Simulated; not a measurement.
# RaSi2 (AlB2 type): the equilibrium volume, part 3 of 4

Aim: the volume at which the pressure of RaSi2 (AlB2 type) vanishes. The cell was built by placing the elements on the sites of a structure type; the runs don't test whether it is the stable form.

DFT PBE, scalar-relativistic, plane waves, PAW. The steps go on from the part before.

## 6. Next volume: 30.686 Å³/atom, shape and atoms relaxed (PBE, 4×4×4 mesh)

The input, input.yaml:

```yaml
crystal:
  lattice:
    - [4.4340616363, 0.0, 0.0]
    - [-2.2170308182, 3.840010019, 0.0]
    - [0.0, 0.0, 5.4066517075]
  atoms:
    - { symbol: Ra, position: [0.0, 0.0, 0.0] }
    - { symbol: Si, position: [0.3333333333, 0.6666666667, 0.5] }
    - { symbol: Si, position: [0.6666666667, 0.3333333333, 0.5] }
basis:
  ecutwfc: 600
  ecutrho_ratio: 5
kpoints:
  mp_grid: { grid: [4, 4, 4] }
hamiltonian:
  xc: pbe
scf:
  occupations: { method: gaussian, width: 0.05 }
output:
  forces: true
  stress: true
  eigenvalues: true
relax:
  f_tol: 0.04
  max_steps: 40
  cell: { stress_tol: 0.4, fix: [volume] }
```

Command:

```sh
$ dft run input.yaml --threads 2 --pin off --max-ram 3072MiB --backend cpu --events-out ev --progress --plain --runs-dir out
```

Log:

```text
Warning: RAYON_NUM_THREADS=2 ignored (pool sized by the plan → 2); use --threads N
Engine: dft, x86_64-unknown-linux-gnu
Pseudopotentials: kind: paw
Pseudopotential: Ra, paw, valence charge 20, recommended cutoff 540 eV (normal), Ra.paw
Pseudopotential: Si, paw, valence charge 4, recommended cutoff 420 eV (normal), Si.paw
Functional definition: PBE
  parameter kappa = 0.804
  parameter beta = 0.06672455060314922
  exchange = pbe_x(kappa = kappa, mu = beta*pi^2/3)
  correlation = pbe_c(beta = beta)
Crystal: 3 atoms, lattice volume = 92.058 Å³
Basis set: ecut = 600 eV, 3039 PW (Γ), exchange–correlation on 80×80×100 points (8 copies of the dense FFT grid, shifted against one another)
Bands: 18, of which v1, the nominal top of the filled ones, is band 14 counted from 1 (13 counted from 0)
Symmetry: 24 space group operations
Space group: P6/mmm (ITA 191), of the structure as read, at distance tolerance 4.5e-5 Å
k-points: 12 of 64
Non-local potential: Ra, projectors of the file, l = 0: 3, l = 1: 3, l = 2: 3, l = 3: 3
Non-local potential: Si, projectors of the file, l = 0: 2, l = 1: 2, l = 2: 2
PAW form: soft (Blöchl's): semilocal exchange-correlation on the pseudo side does not see the compensation charge
PAW one-centre angular grid: Ra, 590 points (default); XC on 64 Gauss nodes
PAW one-centre angular grid: Si, 110 points (default); XC on 64 Gauss nodes
Initial density: superposition of atomic densities (chi_scale 0.1, normalization cell, long waves kept (reshape's long-wave potential 0.00 eV rms))
Initial wavefunctions: pseudopotential atomic-orbital guess
Functional: x = pbe(κ = 0.804, μ = 0.2195149727645171), c = pbe(β = 0.06672455060314922)
SCF iter   1: F=—  HF=-16630.501320 eV  |F-HF|=—  |Δ(HF+E_count)|=         —  Δρ=1.88e-2  dr2=4.90e-1  ethr=3.10e-3  ⟨swp⟩=7.2  Hψ=1253  notcnv=0
preconditioner: auto → Resta (q_TF=auto, 2.237 Å⁻¹)  ε∞=3.8  [insulator: Δε(μ)=0.240 eV  Ē_g=9.232 eV  σ=0.050 eV  W_gap=0.92  n_scr=20 (ndim 8)  ℏωp=15.5 eV  f_vac=0.000  D(μ)=1.66/eV (n_scr^D=8)  ε∞_Penn≈3.8]
SCF iter   2: F=—  HF=-16630.410455 eV  |F-HF|=—  |Δ(HF+E_count)|=   9.09e-2  Δρ=1.07e-2  dr2=1.24e-1  ethr=1.75e-3  ⟨swp⟩=2.8  Hψ=379  notcnv=0
SCF iter   3: F=—  HF=-16630.392206 eV  |F-HF|=—  |Δ(HF+E_count)|=   1.82e-2  Δρ=2.02e-3  dr2=5.18e-3  ethr=4.42e-4  ⟨swp⟩=3.8  Hψ=391  notcnv=0
SCF iter   4: F=—  HF=-16630.393291 eV  |F-HF|=—  |Δ(HF+E_count)|=   1.08e-3  Δρ=3.23e-4  dr2=1.62e-4  ethr=1.85e-5  ⟨swp⟩=2.4  Hψ=314  notcnv=0
SCF iter   5: F=—  HF=-16630.393391 eV  |F-HF|=—  |Δ(HF+E_count)|=   1.01e-4  Δρ=5.24e-5  dr2=2.72e-6  ethr=5.80e-7  ⟨swp⟩=2.1  Hψ=304  notcnv=0
SCF iter   6: F=—  HF=-16630.393433 eV  |F-HF|=—  |Δ(HF+E_count)|=   4.13e-5  Δρ=7.26e-6  dr2=4.03e-8  ethr=3.57e-10  ⟨swp⟩=6.7  Hψ=1316  notcnv=0
SCF iter   7: F=-16630.393433 eV  HF=-16630.393433 eV  |F-HF|=8.00e-10  |Δ(HF+E_count)|=   2.65e-8  Δρ=1.49e-6  dr2=1.44e-9  ethr=1.44e-10  ⟨swp⟩=2.2  Hψ=735  notcnv=0
SCF 1 converged in 7 iterations: F = -16630.393433 eV  dr2 = 1.44e-9
relax step   1: F+E_penalty+E_count = -16630.39343261 eV  Δ(F+E_penalty+E_count) = +0.000e0 eV  max|allowed force component| = 1.110e-16 eV/Å  Δτ_max = 0.0000 Å  P = -4.712 GPa  Ω = 92.058 Å³  fix = [volume]  reactions: volume -4.712 GPa  (7 SCF iters, dr2 threshold 1.00e-7 eV, accepted)
[... 8 lines left out ...]
relax step   2: F+E_penalty+E_count = -16630.39458500 eV  Δ(F+E_penalty+E_count) = -1.152e-3 eV  max|allowed force component| = 2.714e-16 eV/Å  Δτ_max = 0.0000 Å  P = -4.729 GPa  Ω = 92.058 Å³  energy of the carried Pulay correction = -3.876e-7 eV  fix = [volume]  reactions: volume -4.729 GPa  (3 SCF iters, dr2 threshold 3.00e-7 eV, accepted)
[... 7 lines left out ...]
relax step   3: F+E_penalty+E_count = -16630.39458483 eV  Δ(F+E_penalty+E_count) = +1.768e-7 eV  max|allowed force component| = 2.961e-16 eV/Å  Δτ_max = 0.0000 Å  P = -4.729 GPa  Ω = 92.058 Å³  fix = [volume]  reactions: volume -4.729 GPa  stress off target by 7.12e-2 GPa on what of the cell is left free  SCF on the basis re-selected at this cell (its energy is not comparable with the rows above)  (3 SCF iters)
basis re-selected at this cell: Δ(F+E_penalty+E_count) = +1.768e-7 eV, ΔP = +0.000 GPa vs the last step (what re-selecting the basis moved, of the pressure what is left beyond the Pulay correction that the steps carried, after the strain that the cell walked since its last selection, with what the two solves' SCF thresholds leave and, on support functions, any second-order correction that the steps lacked; it is no measure of the basis error at this ecutwfc). This SCF's stress stands 7.12e-2 GPa from its target on what of the cell is left free (relax.cell.stress_tol is 4.00e-1 GPa) and its largest allowed force component is 2.96e-16 eV/Å (relax.f_tol is 4.00e-2 eV/Å): within both
SCF converged after 3 iterations
Free energy (F): -16630.394585 eV
Harris-Foulkes:  -16630.394585 eV  (|F-HF|=8.19e-10)
Internal energy: -16630.392551 eV  (E = F + TS)
E sigma→0 (E₀):  -16630.393568 eV
Entropy (-TS):   -0.002034 eV (-0.678 meV/atom)
Fermi energy:    8.245955 eV
--- Per-component energies (eV) ---
  E_band       = -574.261530
  E_kinetic    = 399.728542
  E_local      = -3330.455643  (includes V_loc(G=0)·N_el)
  E_nonlocal   = 535.658157
  E_hartree    = 1266.186432
  E_xc         = -706.670339
  E_vxc        = -285.534478  (∫ρ·V_xc dr)
  E_paw        = -12452.945144  (= ΣΔE_a)
  E_vpaw       = -426.031564  (= ΣTr[D̂ρ^β])
  E_aug_tail   = 0.000230  (compensation charges beyond the density's cutoff)
  E_ewald      = -2341.894787
  E_smearing   = -0.002034  (= −TS)
  E_closure    = 0.000000  (closes the sum)
  Σ components = -16630.394585   (vs F -16630.394585, Δ=0.00e0)
--- Forces (eV/Å), atoms counted from 1 ---
  atom   1  Ra    -0.00000000    -0.00000000     0.00000000
  atom   2  Si    -0.00000000     0.00000000     0.00000000
  atom   3  Si     0.00000000    -0.00000000     0.00000000
  max |Σ_I F_I| component: 5.55e-17 eV/Å
--- Stress (GPa, compression-positive) ---
       -4.764820      -0.000000      -0.000000
       -0.000000      -4.764820      -0.000000
       -0.000000      -0.000000      -4.657967
  P = ⅓ Tr σ = -4.7292 GPa (-47.292 kbar)
--- Band table (eV; the first three rows and the last of 12) ---
  k-point 0: bands = ["-55.5448", "-55.5448", "-55.5342", "-55.5341", "-55.5341", "-21.5233", "-3.3767", "-3.0439", "-3.0439", "-1.5890", "6.5281", "6.5281", "6.5566", "6.6441", "7.8118", "10.2552", "10.2552", "12.0671"]
  k-point 1: bands = ["-55.5448", "-55.5448", "-55.5342", "-55.5341", "-55.5341", "-21.5226", "-3.6503", "-3.0392", "-3.0392", "-1.0899", "5.3324", "6.5919", "6.5919", "6.7147", "9.1386", "9.7947", "9.7947", "11.4033"]
  k-point 2: bands = ["-55.5448", "-55.5448", "-55.5342", "-55.5341", "-55.5341", "-21.5220", "-3.8521", "-3.0344", "-3.0344", "-0.6207", "4.5539", "6.6609", "6.6609", "6.7914", "9.4716", "9.4716", "10.3542", "10.9225"]
  k-point 11: bands = ["-55.5448", "-55.5447", "-55.5342", "-55.5342", "-55.5341", "-21.4912", "-3.6099", "-3.3735", "-3.3390", "0.0591", "1.7489", "5.1578", "6.8385", "7.8360", "10.1768", "11.2510", "11.3421", "12.1407"]
--- Relaxed structure (2 steps of the walk, 2 accepted, 1 SCFs on fresh bases) ---
  F+E_penalty+E_count = -16630.39458483 eV   max|allowed force component| = 2.961e-16 eV/Å   (the final SCF, on the basis selected at the relaxed cell)
  cell:  # Å, volume = 92.0582 Å³
    - [4.422100703604473, 2.8789702608434044e-11, 3.940156588583941e-36]
    - [-2.2110503518271694, 3.8296515474001196, -2.6394044401857753e-37]
    - [4.804410965550136e-36, 2.402205482775068e-36, 5.435939170469986]
  atoms:
    - { symbol: Ra, position: [3.408277121858077e-35, 5.851334390634845e-35, -4.021529366771898e-87] }
    - { symbol: Si, position: [0.33333333333333326, 0.6666666666666664, 0.49999999999999983] }
    - { symbol: Si, position: [0.6666666666666665, 0.3333333333333332, 0.49999999999999983] }
```

Run time: 6 s. Hardware: 2 threads of Intel Xeon Platinum 8259CL at 2.50GHz (Skylake/Cascade Lake), shared host; peak memory 0.59 GiB.

Step by step:

```tsv
step	energy from step 1 (meV/atom)	largest force component (eV/Å)	pressure (GPa)	volume (Å³/atom)
1	0.0	0.000	-4.71	30.686
2	-0.4	0.000	-4.73	30.686
3	-0.4	0.000	-4.73	30.686
```

Step 1 is the start. Step 3 repeats the geometry before it on a plane-wave basis chosen anew for the final cell, which leaves the energy as it was.

Read off: volume 30.686 Å³/atom, pressure -4.73 GPa, no gap.

## 7. Volume 29.152 Å³/atom, shape and atoms relaxed (PBE, 4×4×4 mesh)

Changes to input.yaml since step 6:

```diff
@@ -2,5 +2,5 @@
   lattice:
-    - [4.4340616363, 0.0, 0.0]
-    - [-2.2170308182, 3.840010019, 0.0]
-    - [0.0, 0.0, 5.4066517075]
+    - [4.347135362, 0.0, 0.0]
+    - [-2.173567681, 3.7647296572, 0.0]
+    - [0.0, 0.0, 5.3437868057]
   atoms:
```

Command:

```sh
$ dft run input.yaml --threads 2 --pin off --max-ram 3072MiB --backend cpu --events-out ev --progress --plain --runs-dir out
```

Log:

```text
Warning: RAYON_NUM_THREADS=2 ignored (pool sized by the plan → 2); use --threads N
[... 9 set-up lines as earlier in the session ...]
Crystal: 3 atoms, lattice volume = 87.455 Å³
Basis set: ecut = 600 eV, 2907 PW (Γ), exchange–correlation on 80×80×96 points (8 copies of the dense FFT grid, shifted against one another)
Bands: 18, of which v1, the nominal top of the filled ones, is band 14 counted from 1 (13 counted from 0)
[... 1 set-up line as earlier in the session ...]
Space group: P6/mmm (ITA 191), of the structure as read, at distance tolerance 4.4e-5 Å
k-points: 12 of 64
[... 8 set-up lines as earlier in the session ...]
SCF iter   1: F=—  HF=-16630.628034 eV  |F-HF|=—  |Δ(HF+E_count)|=         —  Δρ=1.98e-2  dr2=5.19e-1  ethr=3.10e-3  ⟨swp⟩=7.3  Hψ=1283  notcnv=0
preconditioner: auto → Resta (q_TF=auto, 2.257 Å⁻¹)  ε∞=3.9  [insulator: Δε(μ)=0.226 eV  Ē_g=9.344 eV  σ=0.050 eV  W_gap=0.92  n_scr=20 (ndim 8)  ℏωp=15.9 eV  f_vac=0.000  D(μ)=1.72/eV (n_scr^D=8)  ε∞_Penn≈3.9]
SCF iter   2: F=—  HF=-16630.530015 eV  |F-HF|=—  |Δ(HF+E_count)|=   9.80e-2  Δρ=1.13e-2  dr2=1.28e-1  ethr=1.85e-3  ⟨swp⟩=2.8  Hψ=376  notcnv=0
SCF iter   3: F=—  HF=-16630.509259 eV  |F-HF|=—  |Δ(HF+E_count)|=   2.08e-2  Δρ=2.09e-3  dr2=5.08e-3  ethr=4.57e-4  ⟨swp⟩=3.6  Hψ=372  notcnv=0
SCF iter   4: F=—  HF=-16630.510191 eV  |F-HF|=—  |Δ(HF+E_count)|=   9.33e-4  Δρ=3.33e-4  dr2=1.59e-4  ethr=1.81e-5  ⟨swp⟩=2.1  Hψ=306  notcnv=0
SCF iter   5: F=—  HF=-16630.510274 eV  |F-HF|=—  |Δ(HF+E_count)|=   8.23e-5  Δρ=5.34e-5  dr2=2.54e-6  ethr=5.69e-7  ⟨swp⟩=2.1  Hψ=305  notcnv=0
SCF iter   6: F=—  HF=-16630.510278 eV  |F-HF|=—  |Δ(HF+E_count)|=   4.14e-6  Δρ=1.02e-5  dr2=5.13e-8  ethr=3.57e-10  ⟨swp⟩=6.6  Hψ=1337  notcnv=0
SCF iter   7: F=-16630.510278 eV  HF=-16630.510278 eV  |F-HF|=1.61e-9  |Δ(HF+E_count)|=   1.83e-8  Δρ=1.61e-6  dr2=1.68e-9  ethr=1.83e-10  ⟨swp⟩=2.3  Hψ=742  notcnv=0
SCF 1 converged in 7 iterations: F = -16630.510278 eV  dr2 = 1.68e-9
relax step   1: F+E_penalty+E_count = -16630.51027776 eV  Δ(F+E_penalty+E_count) = +0.000e0 eV  max|allowed force component| = 1.172e-16 eV/Å  Δτ_max = 0.0000 Å  P = -3.239 GPa  Ω = 87.455 Å³  fix = [volume]  reactions: volume -3.239 GPa  (7 SCF iters, dr2 threshold 1.00e-7 eV, accepted)
Initial density: handed on by an earlier stage of this run
Initial wavefunctions: pseudopotential atomic-orbital guess (no wavefunctions were taken with the density)
iter 1 solved again at ethr=9.54e-8 eV; its pass at ethr=3.10e-3 eV (dr2=2.67e-5 eV) is discarded
SCF iter   1: F=—  HF=-16630.510272 eV  |F-HF|=—  |Δ(HF+E_count)|=         —  Δρ=1.61e-6  dr2=1.55e-9  ethr=9.54e-8  ⟨swp⟩=4.0  Hψ=1911  notcnv=0
eigensolver tolerance schedule: the retry pair's looser diagonalisation over-reported the residual by 17280.38 of it (diagonalisation noise at 1.14 of the residual, at the tolerance the schedule requests for it); recorded, not acted on — ethr = c·dr2/N_el stays at c = 1.0e-1
preconditioner: auto → Resta (q_TF=auto, 2.257 Å⁻¹)  ε∞=3.9  [insulator: Δε(μ)=0.296 eV  Ē_g=9.270 eV  σ=0.050 eV  W_gap=0.92  n_scr=20 (ndim 8)  ℏωp=15.9 eV  f_vac=0.000  D(μ)=1.63/eV (n_scr^D=8)  ε∞_Penn≈3.9]
SCF iter   2: F=—  HF=-16630.510278 eV  |F-HF|=—  |Δ(HF+E_count)|=   5.76e-6  Δρ=9.74e-7  dr2=7.22e-10  ethr=5.52e-12  ⟨swp⟩=9.0  Hψ=1380  notcnv=0
SCF iter   3: F=-16630.510278 eV  HF=-16630.510278 eV  |F-HF|=0.00e0  |Δ(HF+E_count)|=  7.39e-10  Δρ=2.96e-7  dr2=3.59e-11  ethr=2.58e-12  ⟨swp⟩=3.0  Hψ=795  notcnv=0
SCF 2 converged in 3 iterations: F = -16630.510278 eV  dr2 = 3.59e-11
relax step   2: F+E_penalty+E_count = -16630.51027776 eV  Δ(F+E_penalty+E_count) = -3.201e-10 eV  max|allowed force component| = 1.203e-16 eV/Å  Δτ_max = 0.0000 Å  P = -3.239 GPa  Ω = 87.455 Å³  fix = [volume]  reactions: volume -3.239 GPa  stress off target by 1.67e-1 GPa on what of the cell is left free  SCF on the basis re-selected at this cell (its energy is not comparable with the rows above)  (3 SCF iters)
basis re-selected at this cell: Δ(F+E_penalty+E_count) = -3.201e-10 eV, ΔP = -0.000 GPa vs the last step (what re-selecting the basis moved, of the pressure what is left beyond the Pulay correction that the steps carried, after the strain that the cell walked since its last selection, with what the two solves' SCF thresholds leave and, on support functions, any second-order correction that the steps lacked; it is no measure of the basis error at this ecutwfc). This SCF's stress stands 1.67e-1 GPa from its target on what of the cell is left free (relax.cell.stress_tol is 4.00e-1 GPa) and its largest allowed force component is 1.20e-16 eV/Å (relax.f_tol is 4.00e-2 eV/Å): within both
SCF converged after 3 iterations
Free energy (F): -16630.510278 eV
Harris-Foulkes:  -16630.510278 eV  (|F-HF|=0.00e0)
Internal energy: -16630.508244 eV  (E = F + TS)
E sigma→0 (E₀):  -16630.509261 eV
Entropy (-TS):   -0.002034 eV (-0.678 meV/atom)
Fermi energy:    8.799483 eV
--- Per-component energies (eV) ---
  E_band       = -556.959568
  E_kinetic    = 401.703501
  E_local      = -3268.730297  (includes V_loc(G=0)·N_el)
  E_nonlocal   = 535.972320
  E_hartree    = 1243.538204
  E_xc         = -707.573845
  E_vxc        = -286.769472  (∫ρ·V_xc dr)
  E_paw        = -12453.138137  (= ΣΔE_a)
  E_vpaw       = -426.212528  (= ΣTr[D̂ρ^β])
  E_aug_tail   = 0.000231  (compensation charges beyond the density's cutoff)
  E_ewald      = -2382.280220
  E_smearing   = -0.002034  (= −TS)
  E_closure    = -0.000000  (closes the sum)
  Σ components = -16630.510278   (vs F -16630.510278, Δ=0.00e0)
--- Forces (eV/Å), atoms counted from 1 ---
  atom   1  Ra    -0.00000000    -0.00000000     0.00000000
  atom   2  Si     0.00000000     0.00000000     0.00000000
  atom   3  Si    -0.00000000    -0.00000000     0.00000000
  max |Σ_I F_I| component: 2.78e-17 eV/Å
--- Stress (GPa, compression-positive) ---
       -3.322608      -0.000000       0.000000
        0.000000      -3.322608       0.000000
        0.000000       0.000000      -3.071721
  P = ⅓ Tr σ = -3.2390 GPa (-32.390 kbar)
--- Band table (eV; the first three rows and the last of 12) ---
  k-point 0: bands = ["-54.8233", "-54.8233", "-54.8141", "-54.8139", "-54.8139", "-20.8258", "-2.7495", "-2.3214", "-2.3214", "-1.2699", "7.0012", "7.0012", "7.1139", "7.4617", "8.3652", "10.8156", "10.8156", "12.8172"]
  k-point 1: bands = ["-54.8233", "-54.8233", "-54.8141", "-54.8139", "-54.8139", "-20.8249", "-3.1252", "-2.3153", "-2.3153", "-0.6337", "5.8269", "7.0685", "7.0685", "7.5477", "9.7057", "10.3297", "10.3297", "12.0306"]
  k-point 2: bands = ["-54.8233", "-54.8233", "-54.8141", "-54.8139", "-54.8139", "-20.8240", "-3.3755", "-2.3092", "-2.3092", "-0.0670", "4.9868", "7.1414", "7.1414", "7.6430", "9.9884", "9.9884", "10.9677", "11.5174"]
  k-point 11: bands = ["-54.8232", "-54.8232", "-54.8140", "-54.8140", "-54.8140", "-20.7849", "-2.9883", "-2.7596", "-2.6695", "0.4759", "2.1956", "5.6093", "7.3970", "8.3838", "10.8797", "11.8557", "11.9930", "12.8072"]
--- Relaxed structure (1 steps of the walk, 1 accepted, 1 SCFs on fresh bases) ---
  F+E_penalty+E_count = -16630.51027776 eV   max|allowed force component| = 1.203e-16 eV/Å   (the final SCF, on the basis selected at the relaxed cell)
  cell:  # Å, volume = 87.4553 Å³
    - [4.3471353620105875, 0.0, 0.0]
    - [-2.1735676810052937, 3.7647296571908315, 0.0]
    - [0.0, 0.0, 5.3437868057]
  atoms:
    - { symbol: Ra, position: [0.0, 0.0, 0.0] }
    - { symbol: Si, position: [0.3333333333333333, 0.6666666666666666, 0.5] }
    - { symbol: Si, position: [0.6666666666666666, 0.3333333333333333, 0.5] }
```

It took 3.7 s on 2 threads of Intel Xeon Platinum 8259CL at 2.50GHz (Skylake/Cascade Lake), shared host; peak memory 0.57 GiB.

Relaxation path:

```tsv
step	energy from step 1 (meV/atom)	largest force component (eV/Å)	pressure (GPa)	volume (Å³/atom)
1	0.0	0.000	-3.24	29.152
2	0.0	0.000	-3.24	29.152
```

Step 1 is the start. Step 2 repeats the geometry before it on a plane-wave basis chosen anew for the final cell, which leaves the energy as it was. The run keeps the 24 symmetry operations that it found, so it can't reach a distortion that breaks them.

Read off: volume 29.152 Å³/atom, pressure -3.24 GPa, metallic.

[end of part 3 of 4]
